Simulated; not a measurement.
# AgF (wurtzite type): Wannier functions and tight-binding models

Where do the localised orbitals of AgF (wurtzite type) sit, how far are they spread, and how do the settings change that? The runs, in order: PBE, anion s p, 6×6×2; PBE, anion s p, 12×12×4; PBE, anion p, 6×6×2; PBE, metal d and anion p, 6×6×2; PBE, metal d and anion p, disentangled, 6×6×2; PBE, metal d, 6×6×2; r2SCAN, anion s p, 6×6×2; r2SCAN, metal d and anion p, disentangled, 6×6×2; r2SCAN, metal d, 6×6×2; HSE06, anion s p, 6×6×2; HSE06, anion p, 6×6×2 (level, trial orbitals, Wannier mesh).

Computed with an electronic-structure code (plane waves, PAW, unless a step's input says otherwise).

## 1. The starting structure

It takes space group P6_3mc (No. 186, hexagonal). The conventional cell has a = 3.086 Å, b = 3.086 Å, c = 7.444 Å, α = 90.00°, β = 90.00°, γ = 120.00°. Around Ag (site symmetry 3m) lie 4 F at 2.15 to 2.38 Å. Around F (site symmetry 3m) lie 4 Ag at 2.15 to 2.38 Å.

Structure file:

```cif
data_structure
_symmetry_space_group_name_H-M 'P 1'
_symmetry_Int_Tables_number 1
_cell_length_a 3.0859
_cell_length_b 3.0859
_cell_length_c 7.4439
_cell_angle_alpha 90.000
_cell_angle_beta 90.000
_cell_angle_gamma 120.000
_cell_volume 61.39
loop_
_atom_site_label
_atom_site_type_symbol
_atom_site_fract_x
_atom_site_fract_y
_atom_site_fract_z
_atom_site_occupancy
Ag1 Ag 0.33333 0.66667 0.04322 1
Ag2 Ag 0.66667 0.33333 0.54322 1
F1 F 0.33333 0.66667 0.33178 1
F2 F 0.66667 0.33333 0.83178 1
```

The cell was relaxed beforehand with r2SCAN; those runs aren't shown.

## 2. PBE, anion s p, 6×6×2

input.yaml

```yaml
crystal:
  lattice:
    - [3.0859289026, 0.0, 0.0]
    - [-1.5429644513, 2.672492824, 0.0]
    - [0.0, 0.0, 7.4438725983]
  atoms:
    - { symbol: Ag, position: [0.3333333333, 0.6666666667, 0.0432209598] }
    - { symbol: Ag, position: [0.6666666667, 0.3333333333, 0.5432209598] }
    - { symbol: F, position: [0.3333333333, 0.6666666667, 0.3317790402] }
    - { symbol: F, position: [0.6666666667, 0.3333333333, 0.8317790402] }
kpoints:
  mp_grid: { grid: [9, 9, 4] }
  band_path:
    path:
      - [[0.0, 0.0, 0.0], [0.5, 2.364251191792e-17, -1.214036166666e-33], [0.3333333333333, 0.3333333333333, -7.506889430578e-34], [0.0, 0.0, 0.0], [6.633108201862e-51, -3.316554100931e-51, 0.5], [0.5, 2.364251191792e-17, 0.5], [0.3333333333333, 0.3333333333333, 0.5], [6.633108201862e-51, -3.316554100931e-51, 0.5]]
      - [[0.5, 2.364251191792e-17, 0.5], [0.5, 2.364251191792e-17, -1.214036166666e-33]]
      - [[0.3333333333333, 0.3333333333333, 0.5], [0.3333333333333, 0.3333333333333, -7.506889430578e-34]]
    npoints: 10
hamiltonian:
  xc: pbe
scf:
  occupations: { method: fixed }
  n_extra_bands: 6
output:
  forces: false
  stress: false
  eigenvalues: true
  wannier:
    kmesh: [6, 6, 2]
    projections: [{ species: F, l: s, shell: 2 }, { species: F, l: p, shell: 2 }]
    minimise: true
    write_hr: true
    conv_tol: 1.0e-08
    max_iter: 3000
```

Run with:

```console
dft run input.yaml --threads 4 --pin off --max-ram 3686MiB --backend cpu --events-out ev --progress --plain --runs-dir out
```

Standard output:

```text
Warning: RAYON_NUM_THREADS=4 ignored (pool sized by the plan → 4); use --threads N
scf.n_extra_bands = 6 over 26 filled bands (N_el = 52.0): the run solves 32 bands
Engine: dft, x86_64-unknown-linux-gnu
Pseudopotentials: kind: paw
Pseudopotential: Ag, paw, valence charge 19, recommended cutoff 420 eV (normal), Ag.paw
Pseudopotential: F, paw, valence charge 7, recommended cutoff 420 eV (normal), F.paw
Functional definition: PBE
  parameter kappa = 0.804
  parameter beta = 0.06672455060314922
  exchange = pbe_x(kappa = kappa, mu = beta*pi^2/3)
  correlation = pbe_c(beta = beta)
Crystal: 4 atoms, lattice volume = 61.391 Å³
Basis set: ecut = 420 eV, 1213 PW (Γ)
Bands: 32, of which v1, the nominal top of the filled ones, is band 26 counted from 1 (25 counted from 0)
Symmetry: 12 space group operations
Space group: P63mc (ITA 186), of the structure as read, at distance tolerance 3.9e-5 Å
k-points: 36 of 324 (time reversal used)
Non-local potential: Ag, projectors of the file, l = 0: 3, l = 1: 2, l = 2: 2, l = 3: 1
Non-local potential: F, projectors of the file, l = 0: 2, l = 1: 2, l = 2: 1
PAW form: soft (Blöchl's): semilocal exchange-correlation on the pseudo side does not see the compensation charge
PAW one-centre angular grid: Ag, 590 points (default); XC on 64 Gauss nodes
PAW one-centre angular grid: F, 110 points (default); XC on 64 Gauss nodes
Initial density: superposition of atomic densities (neutral atoms: chi_scale 0, normalization atom), corrected by the library's trained network
Initial wavefunctions: pseudopotential atomic-orbital guess
Functional: x = pbe(κ = 0.804, μ = 0.2195149727645171), c = pbe(β = 0.06672455060314922)
SCF iter   1: F=—  HF=-16795.828950 eV  |F-HF|=—  |Δ(HF+E_count)|=         —  Δρ=2.53e-3  dr2=2.90e-3  ethr=1.77e-3  ⟨swp⟩=4.1  Hψ=3491  notcnv=0  defer=139
preconditioner: auto → Resta (q_TF=auto, 2.654 Å⁻¹)  ε∞=5.7  [insulator: Δε(μ)=0.370 eV  Ē_g=13.050 eV  n_scr=24 (ndim 8)  ℏωp=28.4 eV  f_vac=0.103  ε∞_Penn≈5.7]
SCF iter   2: F=—  HF=-16795.830735 eV  |F-HF|=—  |Δ(HF+E_count)|=   1.79e-3  Δρ=1.48e-3  dr2=8.43e-4  ethr=5.57e-6  ⟨swp⟩=2.1  Hψ=2091  notcnv=0  defer=144
SCF iter   3: F=—  HF=-16795.831124 eV  |F-HF|=—  |Δ(HF+E_count)|=   3.89e-4  Δρ=7.71e-4  dr2=2.96e-4  ethr=1.62e-6  ⟨swp⟩=2.0  Hψ=1809  notcnv=0  defer=144
SCF iter   4: F=—  HF=-16795.831143 eV  |F-HF|=—  |Δ(HF+E_count)|=   1.92e-5  Δρ=1.73e-4  dr2=2.05e-5  ethr=5.70e-7  ⟨swp⟩=2.0  Hψ=1733  notcnv=0  defer=138
SCF iter   5: F=—  HF=-16795.831171 eV  |F-HF|=—  |Δ(HF+E_count)|=   2.73e-5  Δρ=5.78e-5  dr2=1.94e-6  ethr=3.95e-8  ⟨swp⟩=2.0  Hψ=1629  notcnv=0  defer=68
SCF iter   6: F=—  HF=-16795.831172 eV  |F-HF|=—  |Δ(HF+E_count)|=   1.35e-6  Δρ=2.38e-5  dr2=2.96e-7  ethr=3.73e-9  ⟨swp⟩=2.2  Hψ=1781  notcnv=0  defer=91
SCF iter   7: F=-16795.831172 eV  HF=-16795.831172 eV  |F-HF|=2.94e-8  |Δ(HF+E_count)|=   1.80e-7  Δρ=1.27e-5  dr2=6.74e-8  ethr=1.92e-10  ⟨swp⟩=8.6  Hψ=4015  notcnv=0
SCF 1 converged in 7 iterations: F = -16795.831172 eV  dr2 = 6.74e-8
NSCF: frozen V_eff on 93 k-points
NSCF: frozen V_eff on 17 k-points
the Wannier pass solved 17 of the 72 points of its mesh, and has the states at the others by symmetry: states obtained by the crystal's operations at points that were solved too leave a residual of 6.36e-13 eV (read by the count's bands and the next), within 6.67e-6 eV
SCF converged after 7 iterations
Free energy (F): -16795.831172 eV
Harris-Foulkes:  -16795.831172 eV  (|F-HF|=2.94e-8)
Internal energy: -16795.831172 eV  (E = F + TS)
E sigma→0 (E₀):  -16795.831172 eV
Fermi energy:    8.455572 eV
--- Per-component energies (eV) ---
  E_band       = -715.937453
  E_kinetic    = 1466.702261
  E_local      = -6516.283681  (includes V_loc(G=0)·N_el)
  E_nonlocal   = 314.400889
  E_hartree    = 2825.056205
  E_xc         = -525.192498
  E_vxc        = -668.630468  (∫ρ·V_xc dr)
  E_paw        = -8209.841921  (= ΣΔE_a)
  E_vpaw       = -962.228794  (= ΣTr[D̂ρ^β])
  E_aug_tail   = 0.004658  (compensation charges beyond the density's cutoff)
  E_ewald      = -6150.677085
  E_smearing   = -0.000000  (= −TS)
  E_closure    = -0.000000  (closes the sum)
  Σ components = -16795.831172   (vs F -16795.831172, Δ=0.00e0)
--- Band table (eV; the first three rows and the last of 36) ---
  k-point 0: bands = ["-80.9699", "-80.9699", "-44.4836", "-44.4836", "-44.4835", "-44.4835", "-44.4626", "-44.4599", "-13.3929", "-13.2996", "3.0797", "3.4810", "5.1673", "5.1673", "5.5164", "5.5164", "5.5501", "6.4710", "6.4710", "6.5406", "6.8940", "6.8940", "7.1247", "7.1247", "8.0465", "8.0465", "8.8227", "12.0489", "14.4173", "19.7586", "22.0912", "26.8671"]
  k-point 1: bands = ["-80.9699", "-80.9699", "-44.4836", "-44.4836", "-44.4835", "-44.4835", "-44.4622", "-44.4603", "-13.3794", "-13.3134", "3.1310", "3.4136", "5.2128", "5.2128", "5.4591", "5.4591", "5.6681", "6.3480", "6.4964", "6.4964", "6.7285", "6.7285", "7.3689", "7.3689", "7.9530", "7.9530", "9.2078", "11.2967", "15.3071", "18.6042", "23.4532", "26.9406"]
  k-point 2: bands = ["-80.9699", "-80.9699", "-44.4836", "-44.4836", "-44.4836", "-44.4836", "-44.4612", "-44.4612", "-13.3465", "-13.3465", "3.2643", "3.2643", "5.3299", "5.3299", "5.3299", "5.3299", "5.9769", "5.9769", "6.5773", "6.5773", "6.5773", "6.5773", "7.7013", "7.7013", "7.7013", "7.7013", "10.1372", "10.1372", "16.8979", "16.8979", "25.6360", "25.6360"]
  k-point 35: bands = ["-80.9650", "-80.9650", "-44.5246", "-44.5246", "-44.5240", "-44.5240", "-44.4537", "-44.4537", "-13.1126", "-13.1126", "3.6854", "3.6854", "4.2739", "4.2739", "4.6537", "4.6537", "6.4089", "6.4089", "6.5610", "6.5610", "7.3172", "7.3172", "7.5296", "7.5296", "8.2758", "8.2758", "15.9915", "15.9915", "16.2996", "16.2996", "17.0582", "17.0582"]
Wannier search: line search 1 of at most 3000: gauge-dependent spread (as the search counts it) 1.4104647 Å², largest recent change 3.8e-2 Å² and fall left 2.5e-4 Å² against conv_tol 1.0e-8 Å², 0 stops escaped
```

Wall time 3.8 s (4 threads of Intel Xeon Platinum 8259CL at 2.50GHz (Skylake/Cascade Lake), shared host); peak memory 0.4 GiB.

wannier.win, as written (k points left out):

```
! dft wannier90 interface
! projections by site (counted from 0) and shell: 2 2S, 3 2S, 2 2P, 3 2P
! states of the run's bands (counted from 1): 9-12, combinations of 13-26
! their least projectability: 0.5273
num_bands = 8
num_wann  = 8
num_iter  = 2000
conv_tol = 1e-8
conv_window = 5
guiding_centres = true
shell_list = 2 1
write_hr = true

begin unit_cell_cart
Ang
  3.085928902643743  0.0  0.0
  -1.5429644513218714  2.6724928239621173  0.0
  0.0  0.0  7.4438725983
end unit_cell_cart

begin atoms_frac
Ag  0.3333333333333333  0.6666666666666666  0.0432209598
Ag  0.6666666666666666  0.3333333333333333  0.5432209598
F  0.3333333333333333  0.6666666666666666  0.3317790402
F  0.6666666666666666  0.3333333333333333  0.8317790402
end atoms_frac

mp_grid = 6 6 2
```

wannier.win names the bands that the functions span: 9-12, combinations of 13-26 (counted from 1; 26 are filled). Combinations are drawn from entangled bands, so such a model needn't follow any one band.

The head of wannier.spreads.toml:

```toml
omega_i_ang2 = 9.002940866729972
omega_d_ang2 = 0.006104660838239653
omega_od_ang2 = 0.6874538675013177
omega_total_ang2 = 9.69649939506953
least_projectability = 0.5273196043570155
b_vectors_match_mmn = true
n_iter = 36
converged = true
rejected_fitted_steps = 2
```

The functions (centres in Å, on-site energies from the top of the filled bands):

```
n       x      y      z  spread (Å²)  on-site (eV)  nearest atoms  distance (Å)
1   0.000  1.782  2.160        1.137       -10.434             F3          0.31
2   1.543  0.891  5.882        1.137       -10.434             F4          0.31
3   0.256  1.634  2.627        1.237        -7.660             F3          0.34
4  -0.256  1.634  2.627        1.237        -7.660             F3          0.34
5   0.000  2.078  2.627        1.237        -7.660             F3          0.34
6   1.799  1.039  6.349        1.237        -7.660             F4          0.34
7   1.286  1.039  6.349        1.237        -7.660             F4          0.34
8   1.543  0.595  6.349        1.237        -7.660             F4          0.34
```

The largest hoppings ⟨m, 0|H|n, R⟩, one of each Hermitian pair (signs follow the phases of the functions):

```
m  n      R  distance (Å)  t (eV)
1  5  0 0 0          0.55  -4.576
2  8  0 0 0          0.55   4.576
2  7  0 0 0          0.55   4.576
1  3  0 0 0          0.55  -4.576
2  6  0 0 0          0.55  -4.576
1  4  0 0 0          0.55   4.576
3  5  0 0 0          0.51  -4.191
7  8  0 0 0          0.51  -4.191
4  5  0 0 0          0.51   4.191
6  8  0 0 0          0.51   4.191
6  7  0 0 0          0.51   4.191
3  4  0 0 0          0.51   4.191
6  8  1 1 0          2.57   0.211
5  3  0 1 0          2.57  -0.211
```

Interpolated bands at the corners of the path, eV from the top of the filled bands:

```
point      e1      e2     e3     e4     e5     e6     e7     e8
    Γ  -21.85  -21.76  -5.38  -4.98  -2.60  -2.60  -2.40  -2.40
    M  -21.61  -21.58  -5.02  -4.97  -4.20  -4.04  -2.85  -2.63
    K  -21.57  -21.57  -4.82  -4.82  -3.73  -3.69  -3.69  -2.73
    Γ  -21.85  -21.76  -5.38  -4.98  -2.60  -2.60  -2.40  -2.40
    A  -21.80  -21.80  -5.19  -5.19  -2.60  -2.60  -2.60  -2.60
    L  -21.59  -21.59  -4.85  -4.85  -4.22  -4.22  -3.04  -3.04
    H  -21.57  -21.57  -4.77  -4.77  -3.77  -3.77  -3.57  -3.57
    A  -21.80  -21.80  -5.19  -5.19  -2.60  -2.60  -2.60  -2.60
    L  -21.59  -21.59  -4.85  -4.85  -4.22  -4.22  -3.04  -3.04
    M  -21.61  -21.58  -5.02  -4.97  -4.20  -4.04  -2.85  -2.63
    H  -21.57  -21.57  -4.77  -4.77  -3.77  -3.77  -3.57  -3.57
    K  -21.57  -21.57  -4.82  -4.82  -3.73  -3.69  -3.69  -2.73
```

Along the path each interpolated band stays within 0.00, 0.00, 0.04, 0.03, 0.30, 0.30, 0.43, 0.80 eV of the nearest computed level, from the lowest band up.

## 3. PBE, anion s p, 12×12×4

input.yaml, as its differences from that of step 2:

```diff
@@ -28,3 +28,3 @@
   wannier:
-    kmesh: [6, 6, 2]
+    kmesh: [12, 12, 4]
     projections: [{ species: F, l: s, shell: 2 }, { species: F, l: p, shell: 2 }]
@@ -34 +34,5 @@
     max_iter: 3000
+  write_density: true
+  write_potential: true
+  elf: true
+  volumetric_format: npy
```

Run with:

```console
dft run input.yaml --threads 4 --pin off --max-ram 3686MiB --backend cpu --events-out ev --progress --plain --runs-dir out
```

Standard output (excerpt; [...] marks lines left out):

```text
Warning: RAYON_NUM_THREADS=4 ignored (pool sized by the plan → 4); use --threads N
scf.n_extra_bands = 6 over 26 filled bands (N_el = 52.0): the run solves 32 bands
[...]
[... 4 set-up lines as earlier in the session ...]
[...]
Crystal: 4 atoms, lattice volume = 61.391 Å³
[...]
SCF converged after 7 iterations
Free energy (F): -16795.831172 eV
[...]
E sigma→0 (E₀):  -16795.831172 eV
Fermi energy:    8.455572 eV
[...]
--- Band table (eV; the first three rows and the last of 36) ---
[...]
Wannier search: line search 1 of at most 3000: gauge-dependent spread (as the search counts it) 1.4783589 Å², largest recent change 9.2e-2 Å² and fall left 1.2e-4 Å² against conv_tol 1.0e-8 Å², 0 stops escaped
```

It took 6.7 s on 4 threads of Intel Xeon Platinum 8259CL at 2.50GHz (Skylake/Cascade Lake), shared host; peak memory 0.74 GiB.

wannier.win names the bands that the functions span: 9-12, combinations of 13-26 (counted from 1; 26 are filled). Combinations are drawn from entangled bands, so such a model needn't follow any one band.

The head of wannier.spreads.toml:

```toml
omega_i_ang2 = 11.493269653411858
omega_d_ang2 = 0.009221447048206273
omega_od_ang2 = 0.67197895181254
omega_total_ang2 = 12.174470052272603
least_projectability = 0.5273196043570155
b_vectors_match_mmn = true
n_iter = 32
converged = true
rejected_fitted_steps = 1
```

The functions (centres in Å, on-site energies from the top of the filled bands):

```
n       x      y      z  spread (Å²)  on-site (eV)  nearest atoms  distance (Å)
1   0.255  1.634  2.634        1.623        -7.590             F3          0.34
2   1.798  1.038  6.356        1.623        -7.590             F4          0.34
3   0.000  2.076  2.634        1.623        -7.590             F3          0.34
4  -0.255  1.634  2.634        1.623        -7.590             F3          0.34
5   0.000  1.782  2.161        1.218       -10.674             F3          0.31
6   1.543  0.596  6.356        1.623        -7.590             F4          0.34
7   1.288  1.038  6.356        1.623        -7.590             F4          0.34
8   1.543  0.891  5.883        1.218       -10.674             F4          0.31
```

Along the path each interpolated band stays within 0.00, 0.00, 0.01, 0.00, 0.30, 0.30, 0.43, 0.82 eV of the nearest computed level, from the lowest band up.

(Continued in part 2 of 4.)
